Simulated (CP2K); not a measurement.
# SnClF2 (SMILES [F][Sn]([F])[Cl]): a chain of runs

Wanted: a geometry optimisation (AM1), then the harmonic vibrations, then a transition-state search of SnClF2. 

The results are computed with CP2K 2026.2.

4 further runs of the same task are left out: 1 that didn't finish, 3 set aside as unsound or not needed.

### Step 1. The structure to begin with

SnClF2: 4 atoms, total charge 0, spin state doublet. As SMILES, `[F][Sn]([F])[Cl]`. All atoms were displaced at random from a relaxed shape. The run starts from this shape.

Bond lengths: F1–Sn2 2.208 Å, Sn2–F3 2.094 Å, Sn2–Cl4 2.411 Å. Angles: F1–Sn2–F3 114.3°, F1–Sn2–Cl4 105.5°, F3–Sn2–Cl4 106.7°.

### Step 2. A geometry optimisation at AM1 (run 1)

File molecule.xyz:

```xyz
4

F     -1.203904    -0.458060     1.637775
Sn     0.272038     0.443903     0.265887
F      1.879358    -0.809166    -0.215692
Cl    -0.924324     0.858468    -1.786421
```

File molecule.inp:

```
&GLOBAL
 PROJECT molecule
 RUN_TYPE GEO_OPT
 PRINT_LEVEL LOW
&END

&FORCE_EVAL
 METHOD Quickstep
 &DFT
  CHARGE 0
  MULTIPLICITY 2
  UKS T
  ! Quickstep
  &QS
   METHOD AM1
   EPS_DEFAULT 1.0E-10
   &SE
    &COULOMB
     CUTOFF [angstrom] 50
     RC_RANGE [angstrom] 0
    &END
    &EXCHANGE
     CUTOFF [angstrom] 50
     RC_RANGE [angstrom] 0
    &END
   &END
  &END
  ! cluster boundary conditions
  &POISSON
   PERIODIC NONE
   POISSON_SOLVER ANALYTIC
  &END
  ! SCF settings
  &SCF
   SCF_GUESS ATOMIC
   EPS_SCF 1.0E-07
   MAX_SCF 100
   ADDED_MOS 2
   &DIAGONALIZATION
    ALGORITHM STANDARD
   &END
   &MIXING
    METHOD DIRECT_P_MIXING
    ALPHA 0.4
   &END
  &END
  ! extra output
  &PRINT
   &MOMENTS
    PERIODIC F
    REFERENCE COM
    MAX_MOMENT 1
   &END
   &MULLIKEN OFF
   &END
   &HIRSHFELD OFF
   &END
  &END
 &END
 ! atoms, cell and kinds
 &SUBSYS
  &CELL
   ABC [angstrom] 15.1 13.7 15.4
   PERIODIC NONE
  &END
  &TOPOLOGY
   COORD_FILE_NAME molecule.xyz
   COORD_FILE_FORMAT XYZ
   &CENTER_COORDINATES
   &END
  &END
 &END
&END

&MOTION
 &GEO_OPT
  OPTIMIZER BFGS
  MAX_ITER 100
  MAX_FORCE 1.0E-04
  RMS_FORCE 6.7E-05
 &END
 &PRINT
  &TRAJECTORY
   &EACH
    GEO_OPT 1
   &END
  &END
  &FORCES ON
   &EACH
    GEO_OPT 1
   &END
  &END
  &RESTART OFF
  &END
  &RESTART_HISTORY OFF
  &END
 &END
&END
```

On the command line:

```console
$ OMP_NUM_THREADS=1 cp2k.psmp -i molecule.inp -o molecule.out
```

The program printed:

```text
CP2K| version string:                                       CP2K version 2026.2
[...]
 GLOBAL| Method name                                                        CP2K
[...]
 GLOBAL| Run type                                                        GEO_OPT
[...]
                             - Atoms:                                          4
[...]
                             - Spherical basis functions:                     16
[...]
 Number of electrons:                                                         13
[...]
     1 P_Mix/Diag. 0.40E+00    0.0     0.48513726       -50.0402673577 -5.00E+01
[...]
  *** SCF run converged in    29 steps ***
[...]
 ENERGY| Total FORCE_EVAL ( QS ) energy [hartree]            -52.445123111152327
[...]
 OPT| Step number                                                              0
[...]
 OPT| Total energy [hartree]                                      -52.4451231112
[...]
 OPT| Step number                                                             10
[...]
 OPT| Total energy [hartree]                                      -52.4835304382
[...]
 OPT| Step number                                                             11
[...]
 OPT| Total energy [hartree]                                      -52.4835305653
[...]
 ***                    GEOMETRY OPTIMIZATION COMPLETED                      ***
[...]
    14 DIIS/Diag.  0.96E-07    0.0     0.00000009       -52.4835305653 -3.98E-13
  *** SCF run converged in    14 steps ***
  Core-core repulsion energy [eV]:                           1150.37279128075306
  Core Hamiltonian energy [eV]:                             -2436.56350185122392
  Two-electron integral energy [eV]:                         -283.91757157994425
  Electronic energy [eV]:                                   -2578.52228764119627
  Total energy [eV]:                                        -1428.14949636044275
  Atomic reference energy [eV]:                              1423.49466008868558
  Heat of formation [kcal/mol]:                              -107.34308299929089
[...]
 SE_DIPOLE| Moment [Debye]         -1.29811167      -2.96082486      -1.56866679
 SE_DIPOLE| Derivative [a.u.]       0.00000000       0.00000000       0.00000000
 ENERGY| Total FORCE_EVAL ( QS ) energy [hartree]            -52.483530565327911
[...]
```

Run time: 0.6 s. Hardware: 1 thread of Arm Neoverse V2, shared host.

Steps, from the record of the run:

```csv
step,energy from the first frame kept (eV),largest force (eV/Å)
1,0.0000,3.9826
2,-0.2128,2.0522
3,-0.3226,0.7697
4,-0.3581,0.6611
5,-0.3754,0.2559
6,-0.3842,0.1337
7,-0.3852,0.0540
8,-0.3861,0.0410
9,-0.3864,0.0306
10,-0.3865,0.0104
11,-0.3865,0.0013
12,-0.3865,0.0013
```

After the run. Bond lengths: F1–Sn2 1.923 Å, Sn2–F3 1.923 Å, Sn2–Cl4 2.282 Å. Angles: F1–Sn2–F3 103.4°, F1–Sn2–Cl4 109.5°, F3–Sn2–Cl4 109.4°.

### Step 3. The harmonic vibrations at AM1 (run 2)

File molecule.xyz:

```xyz
4

F      6.273999     6.354994     9.234317
Sn     7.428044     7.285362     8.009136
F      8.855323     6.033572     7.701716
Cl     6.314894     7.662614     6.053671
```

File qs.inp:

```
&GLOBAL
   PROJECT_NAME qs
   RUN_TYPE VIBRATIONAL_ANALYSIS
   PRINT_LEVEL LOW
&END GLOBAL

&FORCE_EVAL
   METHOD Quickstep
   &DFT
      CHARGE 0
      MULTIPLICITY 2
      UKS T
      ! Quickstep
      &QS
         METHOD AM1
         EPS_DEFAULT 1.0E-10
         &SE
            &COULOMB
               CUTOFF [angstrom] 50
               RC_RANGE [angstrom] 0
            &END COULOMB
            &EXCHANGE
               CUTOFF [angstrom] 50
               RC_RANGE [angstrom] 0
            &END EXCHANGE
         &END SE
      &END QS
      &POISSON
         PERIODIC NONE
         POISSON_SOLVER ANALYTIC
      &END POISSON
      &SCF
         SCF_GUESS ATOMIC
         EPS_SCF 1.0E-08
         MAX_SCF 100
         ADDED_MOS 2
         &DIAGONALIZATION
            ALGORITHM STANDARD
         &END DIAGONALIZATION
         &MIXING
            METHOD DIRECT_P_MIXING
            ALPHA 0.4
         &END MIXING
      &END SCF
      &PRINT
         &MOMENTS
            PERIODIC F
            REFERENCE COM
            MAX_MOMENT 1
         &END MOMENTS
         &MULLIKEN OFF
         &END MULLIKEN
         &HIRSHFELD OFF
         &END HIRSHFELD
      &END PRINT
   &END DFT
   ! atoms, cell and kinds
   &SUBSYS
      ! box in angstrom
      &CELL
         ABC [angstrom] 14.6 13.6 15.2
         PERIODIC NONE
      &END CELL
      &TOPOLOGY
         COORD_FILE_NAME molecule.xyz
         COORD_FILE_FORMAT XYZ
         &CENTER_COORDINATES
         &END CENTER_COORDINATES
      &END TOPOLOGY
   &END SUBSYS
&END FORCE_EVAL

&VIBRATIONAL_ANALYSIS
   DX 0.01
   INTENSITIES T
   NPROC_REP 1
   ! extra output
   &PRINT
      &PROGRAM_RUN_INFO ON
      &END PROGRAM_RUN_INFO
   &END PRINT
&END VIBRATIONAL_ANALYSIS
```

On the command line:

```console
$ OMP_NUM_THREADS=1 cp2k.psmp -i qs.inp -o qs.out
```

The program printed:

```text
CP2K| version string:                                       CP2K version 2026.2
[...]
 GLOBAL| Method name                                                        CP2K
[...]
 GLOBAL| Run type                                           VIBRATIONAL_ANALYSIS
[...]
                             - Atoms:                                          4
[...]
                             - Spherical basis functions:                     16
[...]
  Dipole moment [Debye]
    X=    0.00156403 Y=   -0.00113456 Z=    0.00700410     Total=     0.00726573
 VIB|
[...]
 VIB|Frequency (cm^-1)  1.1296135866E+02    1.2442912372E+02    1.4399926997E+02
 VIB|IR int (KM/Mole)   9.2664465437E+00    2.1371676350E+01    2.5650844447E+01
[...]
 VIB|Frequency (cm^-1)  3.6620918720E+02    6.1240336085E+02    6.2594710617E+02
 VIB|IR int (KM/Mole)   3.1548911141E+01    4.0089330346E+01    5.9317439050E+01
[...]
```

Wall time 1.4 s (1 thread of Arm Neoverse V2, shared host).

### Step 4. A transition-state search at AM1 (run 3)

File molecule.xyz:

```xyz
4

F      6.089722     6.387106     8.985882
Sn     7.495875     7.277109     7.969300
F      8.979486     6.008978     7.982862
Cl     6.119982     7.686220     6.169528
```

File mol.inp:

```
&GLOBAL
    PROJECT_NAME mol
    RUN_TYPE GEO_OPT
    PRINT_LEVEL LOW
&END

&FORCE_EVAL
    METHOD Quickstep
    &DFT
        CHARGE 0
        MULTIPLICITY 2
        UKS T
        &QS
            METHOD AM1
            EPS_DEFAULT 1.0E-10
            &SE
                &COULOMB
                    CUTOFF [angstrom] 50
                    RC_RANGE [angstrom] 0
                &END
                &EXCHANGE
                    CUTOFF [angstrom] 50
                    RC_RANGE [angstrom] 0
                &END
            &END
        &END
        &POISSON
            PERIODIC NONE
            POISSON_SOLVER ANALYTIC
        &END
        &SCF
            SCF_GUESS ATOMIC
            EPS_SCF 1.0E-08
            MAX_SCF 100
            ADDED_MOS 2
            &DIAGONALIZATION
                ALGORITHM STANDARD
            &END
            &MIXING
                METHOD DIRECT_P_MIXING
                ALPHA 0.4
            &END
        &END
        &PRINT
            &MOMENTS
                PERIODIC F
                REFERENCE COM
                MAX_MOMENT 1
            &END
            &MULLIKEN OFF
            &END
            &HIRSHFELD OFF
            &END
        &END
    &END
    &SUBSYS
        &CELL
            ABC [angstrom] 14.9 13.7 14.8
            PERIODIC NONE
        &END
        &TOPOLOGY
            COORD_FILE_NAME molecule.xyz
            COORD_FILE_FORMAT XYZ
            &CENTER_COORDINATES
            &END
        &END
    &END
&END

&MOTION
    &GEO_OPT
        TYPE TRANSITION_STATE
        OPTIMIZER CG
        MAX_ITER 60
        MAX_FORCE 6.0E-4
        RMS_FORCE 4.0E-4
        &CG
            &LINE_SEARCH
                TYPE 2PNT
                &2PNT
                    MAX_ALLOWED_STEP 0.15
                    LINMIN_GRAD_ONLY T
                &END
            &END
        &END
        &TRANSITION_STATE
            METHOD DIMER
            &DIMER
                DR [angstrom] 0.01
                INTERPOLATE_GRADIENT T
                ANGLE_TOLERANCE [deg] 5.0
                &ROT_OPT
                    OPTIMIZER CG
                    MAX_ITER 10
                    &CG
                        &LINE_SEARCH
                            TYPE 2PNT
                            &2PNT
                                MAX_ALLOWED_STEP 0.15
                            &END
                        &END
                    &END
                &END
                &DIMER_VECTOR
                     -0.36855   0.06422  -0.49687
                      0.13566  -0.01651  -0.07967
                      0.24833  -0.04919   0.56229
                     -0.38982   0.04721   0.23171
                &END
            &END
        &END
    &END
    &PRINT
        &TRAJECTORY
            &EACH
                GEO_OPT 1
            &END
        &END
        &FORCES ON
            &EACH
                GEO_OPT 1
            &END
        &END
        &RESTART OFF
        &END
        &RESTART_HISTORY OFF
        &END
    &END
&END
```

On the command line:

```console
$ OMP_NUM_THREADS=1 cp2k.psmp mol.inp > mol.out
```

The program printed:

```text
CP2K| version string:                                       CP2K version 2026.2
 CP2K| Input file name                                                   mol.inp

[... 149 lines left out ...]
  Heat of formation [kcal/mol]:                              -103.45858484683836
[... 271 lines left out ...]
 OPT| Convergence limit for angle step size                         0.0872664626
[... 319 lines left out ...]
 OPT| Maximum step size is converged                                          NO
[... 272 lines left out ...]
 OPT| Convergence limit for angle step size                         0.0872664626
[... 312 lines left out ...]
 OPT| Convergence limit for RMS step size                           0.0015000000
[... 316 lines left out ...]
 OPT| Maximum gradient is converged                                           NO
[... 446 lines left out ...]
  Total energy [eV]:                                        -1427.78475137763485
[... 269 lines left out ...]
 OPT| Convergence limit for angle step size                         0.0872664626
[... 272 lines left out ...]
 write_final_structure: Done!
[... 3 lines left out ...]
 -------------------------------------------------------------------------------
 -                                                                             -
 -                                T I M I N G                                  -
 -                                                                             -
 -------------------------------------------------------------------------------
 SUBROUTINE                       CALLS  ASD         SELF TIME        TOTAL TIME
                                MAXIMUM       AVERAGE  MAXIMUM  AVERAGE  MAXIMUM
 CP2K                                 1  1.0    0.002    0.002   20.707   20.707
 cp_geo_opt                           1  2.0    0.000    0.000   20.701   20.701
 geoopt_cg                           61  7.9    0.002    0.002   20.701   20.701
[... 6 lines of this table left out ...]
 scf_env_do_scf                     280 12.9    0.011    0.011   19.816   19.816
 scf_env_do_scf_inner_loop        13132 13.8    0.345    0.345   19.804   19.804
 qs_scf_new_mos                   13132 14.8    0.078    0.078   14.797   14.797
 cg_linmin                          128  7.7    0.000    0.000   11.813   11.813
 calculate_dm_sparse              26822 15.8    0.060    0.060    9.997    9.997
 cp_dbcsr_plus_fm_fm_t            26822 16.8    0.133    0.133    9.898    9.898
 -------------------------------------------------------------------------------

 -------------------------------------------------------------------------------
```

Wall time 21 s (1 thread of Arm Neoverse V2, shared host).

No converged result was reached.

### Step 5. Results

```
                               quantity                      value
    run 1, AM1: total energy at the end               -52.48353 Eh
              run 1, AM1: dipole moment                     3.59 D
          run 1, AM1: heat of formation            -107.3 kcal/mol
 run 2, AM1: lowest harmonic wavenumber                   113 cm⁻¹
run 2, AM1: highest harmonic wavenumber                   626 cm⁻¹
          run 2, AM1: zero-point energy                11.9 kJ/mol
                             run 3, AM1  no result (not converged)
```

In words: The optimisation (run 1, AM1) took 11 steps. All 6 modes (run 2, AM1) are real, so the shape is a minimum at this level. 
